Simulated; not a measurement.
# GaP: the cost of one run

Program: an electronic-structure code. Level of theory: DFT PBE, scalar-relativistic, plane waves, PAW. These are calculated values, not measurements.

28 further runs of the same task are left out: 28 set aside as unsound or not needed.

**1. The starting structure**

The structure is trigonal, space group P3m1 (No. 156). The conventional cell has a = 3.886 Å, b = 3.886 Å, c = 28.000 Å, α = 90.00°, β = 90.00°, γ = 120.00°. Around Ga (site symmetry 3m) lie 3 P at 2.29 Å. P (site symmetry 3m) has 3 Ga at 2.29 Å as nearest neighbours.

Coordinates:

```xyz
2
Lattice="3.8863 0.0000 0.0000 -1.9431 3.3656 0.0000 0.0000 0.0000 28.0000" Properties=species:S:1:pos:R:3 pbc="T T T"
Ga    0.0000    2.2437   14.2290
P     1.9431    1.1219   13.7710
```

**4. Plan of the scan**

Atoms count from 1 in the order of the input.

The lattice constant and the buckling of a sheet are varied, nothing relaxed.

First coordinate, lattice constant a of the sheet (both vectors scaled alike): 8 values from 3.702 to 4.053 Å. Second coordinate, buckling: height of Ga1 above P2: 8 values from 0.000 to 1.000 Å.

Nothing else is relaxed. Points are written as (first, second).

(The set-up runs are not shown.)

**5. Point (3.803 Å, 0.286 Å)**

Along c the cell is not periodic, so the sheet has no images above or below.

Contents of input.yaml:

```yaml
crystal:
  lattice:
    - [3.803, 0.0, 0.0]
    - [-1.9015, 3.2934946106, 0.0]
    - [0.0, 0.0, 28.0]
  atoms:
    - { symbol: Ga, position: [0.3333333333, 0.6666666667, 0.5051071429] }
    - { symbol: P, position: [0.6666666667, 0.3333333333, 0.4948928571] }
  periodic: [true, true, false]
basis:
  ecutwfc: 420
kpoints:
  mp_grid: { grid: [9, 9, 1] }
hamiltonian:
  xc: pbe
scf:
  occupations: { method: gaussian, width: 0.02 }
output:
  forces: true
  stress: true
  eigenvalues: true
```

On the command line:

```sh
$ dft run input.yaml --threads 1 --pin off --max-ram 3072MiB --backend cpu --events-out ev --progress --plain --runs-dir out
```

**Question.** How long does this run take on 1 thread of Intel Xeon Platinum 8259CL at 2.50GHz (Skylake/Cascade Lake), shared host, and how much memory does it need?

About 6.8 s, with a peak of 0.49 GiB.
